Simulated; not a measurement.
# YSe: what a guessed cell relaxes into, part 2 of 2

The task: take a trial cell of YSe to zero force and stress.

DFT PBE, scalar-relativistic, plane waves, PAW. The steps go on from the part before.

### Step 4. Full relaxation

The end of the coarse run is the new start.

Input file input.yaml:

```yaml
crystal:
  lattice:
    - [3.9464573091, 0.0, 0.0]
    - [0.0, 3.9464573091, 0.0]
    - [0.0, 0.0, 23.8]
  atoms:
    - { symbol: "Y", position: [0.5, 0.5, 0.2941176471] }
    - { symbol: Se, position: [0.0, 0.0, 0.2941176471] }
  periodic: [true, true, false]
basis:
  ecutwfc: 420
kpoints:
  mp_grid: { grid: [14, 14, 1] }
hamiltonian:
  xc: pbe
scf:
  occupations: { method: gaussian, width: 0.1 }
output:
  forces: true
  stress: true
  eigenvalues: true
relax:
  adjacent_minimum: "off"
  f_tol: 0.01
  max_steps: 80
  cell: { stress_2d_tol: 0.02 }
```

Run with:

```sh
$ dft run input.yaml --threads 1 --pin off --max-ram 2048MiB --backend cpu --events-out ev --progress --plain --runs-dir out
```

The program printed, cut to the lines that bear on the results:

```text
Warning: RAYON_NUM_THREADS=1 ignored (pool sized by the plan → 1); use --threads N
[...]
Pseudopotentials: kind: paw
Pseudopotential: Y, paw, valence charge 11, recommended cutoff 420 eV (normal), Y.paw
Pseudopotential: Se, paw, valence charge 16, recommended cutoff 420 eV (normal), Se.paw
Functional definition: PBE
[...]
Crystal: 2 atoms, lattice volume = 370.674 Å³
Basis set: ecut = 420 eV, 7287 PW (Γ), exchange–correlation on 54×54×320 points (8 copies of the dense FFT grid, shifted against one another)
Bands: 18, of which v1, the nominal top of the filled ones, is band 14 counted from 1 (13 counted from 0)
Symmetry: 16 space group operations
Space group: P4/mmm (ITA 123), of the structure as read, at distance tolerance 7.2e-5 Å
k-points: 36 of 196
[...]
SCF iter   1: F=—  HF=-9319.874632 eV  |F-HF|=—  |Δ(HF+E_count)|=         —  Δρ=9.70e-4  dr2=3.23e-3  ethr=1.77e-3  ⟨swp⟩=8.9  Hψ=4142  notcnv=0
[...]
       -0.000087       0.000000       0.000000
        0.000000      -0.000087       0.000000
        0.000000       0.000000       0.000000
  P = ½ c Tr σ = -0.0001 N/m
--- Band table (eV; the first three rows and the last of 36) ---
  k-point 0: bands = ["-51.6713", "-51.6669", "-51.6638", "-51.6638", "-51.6525", "-47.1937", "-27.3333", "-27.1118", "-27.1118", "-17.4532", "-7.0152", "-5.9853", "-5.9853", "-4.5440", "-3.5976", "-2.0566", "-1.6263", "-1.6263"]
[...]
  ° read free of the cell's end (the report's vacuum.weakly_bound_levels)
--- Relaxed structure (3 steps of the walk, 3 accepted, 1 SCFs on fresh bases) ---
  F+E_penalty+E_count = -9319.87985674 eV   max|allowed force component| = 1.578e-29 eV/Å   (the final SCF, on the basis selected at the relaxed cell)
  cell:  # Å, volume = 369.1105 Å³
    - [3.9381267877578843, 0.0, 0.0]
    - [0.0, 3.9381267877578843, 0.0]
    - [0.0, 0.0, 23.8]
  atoms:
    - { symbol: Y, position: [0.5000000000000001, 0.5000000000000001, 0.2941176471] }
    - { symbol: Se, position: [3.8836609021998977e-47, -5.548087003142711e-48, 0.2941176471] }
```

Wall time 56 s (1 thread of Arm Neoverse V2, shared host); peak memory 0.61 GiB.

Step by step:

```
step  energy from step 1 (eV/cell)  largest force component (eV/Å)  area (Å²)
   1                        0.0000                          0.0000     15.575
   2                       -0.0004                          0.0000     15.502
   3                       -0.0004                          0.0000     15.509
   4                       -0.0004                          0.0000     15.509
```

Step 1 is the start. The plane-wave basis is chosen anew at step 4, where the geometry repeats and the energy can jump.

```
                                                 before            after
                                 a (Å)            3.946            3.938
                                 b (Å)            3.946            3.938
                                 γ (°)             90.0             90.0
                        area (Å²/atom)             7.79             7.75
thickness between outermost nuclei (Å)             0.00             0.00
                 shortest distance (Å)            2.791            2.785
                           layer group  p4/mmm (No. 61)  p4/mmm (No. 61)
```

### Step 5. A further run, with the input changed

Input file input.yaml:

```yaml
crystal:
  lattice:
    - [3.9381267878, 0.0, 0.0]
    - [0.0, 3.9381267878, 0.0]
    - [0.0, 0.0, 23.8]
  atoms:
    - { symbol: "Y", position: [0.5, 0.5, 0.2941176471] }
    - { symbol: Se, position: [0.0, 0.0, 0.2941176471] }
  periodic: [true, true, false]
basis:
  ecutwfc: 420
kpoints:
  mp_grid: { grid: [14, 14, 1] }
hamiltonian:
  xc: pbe
  pseudopotentials: { kind: nc }
scf:
  occupations: { method: gaussian, width: 0.1 }
  max_iter: 50
output:
  forces: true
  eigenvalues: true
  stress: true
magnetization:
  spin_polarized: true
  spin_orbit: true
```

Run with:

```sh
$ dft run input.yaml --threads 1 --pin off --max-ram 2048MiB --backend cpu --events-out ev --progress --plain --runs-dir out
```

The program printed:

```text
Error: 2 input errors — fix all and re-run
  1. inconsistent input (magnetization.spin_orbit, magnetization.noncollinear): true requires noncollinear: true — spin–orbit coupling acts on 2-spinor wavefunctions; set both flags
  2. inconsistent input (magnetization.spin_orbit, hamiltonian.pseudopotentials.kind): true requires a fully-relativistic hamiltonian.pseudopotentials.kind (nc_fr or paw_fr), or kind: all_electron without datasets and paw, which then solves Dirac's equation on LAPW. paw_fr resolves this project's PAW files (source: dft) by j as it reads them
```

Wall time 0.02 s (1 thread of Arm Neoverse V2, shared host); peak memory 0.032 GiB.

### Step 6. Why it ended so

Nothing was computed: the input was turned down at the start. It says: «2 input errors — fix all and re-run 1. inconsistent input (magnetization.spin_orbit, magnetization.noncollinear): true requires noncollinear: true — spin–orbit coupling acts on 2-spinor wavefunctions; set both flags»

The suspect setting: magnetization.spin_orbit is true. The potentials chosen hold no spin-orbit term, or the run isn't non-collinear.

Fix: delete magnetization.spin_orbit (the default then holds).

### Step 7. Summary of results

This closing draws on all 2 parts. Changes of volume or cell count from the first structure of part 1.

| quantity | value |
| --- | --- |
| symmetry at the end (tolerance 0.05 Å) | layer group p4/mmm (No. 61) |
| relaxed cell | a = 3.938 Å, b = 3.938 Å, γ = 90.0° |
| area | 7.75 Å²/atom |
| thickness between outermost nuclei | 0.00 Å |
| energy over the elements | -1.06 eV/atom |
| gap on the mesh | none (metal) |

**Reading.** The layer group p4/mmm (No. 61) is kept, and the area per atom shrinks by 6.2 % from the first guess. It lies below the elements, which doesn't yet make it stable: competing phases were not computed in this session. No finished test with a distortion of lower symmetry is shown, so the end may be a saddle point. Spin polarisation is off in the runs that give these values; a magnetic solution could lie lower. The last relaxation has no spin, and with this many d or unpaired electrons a magnetic state may lie lower.
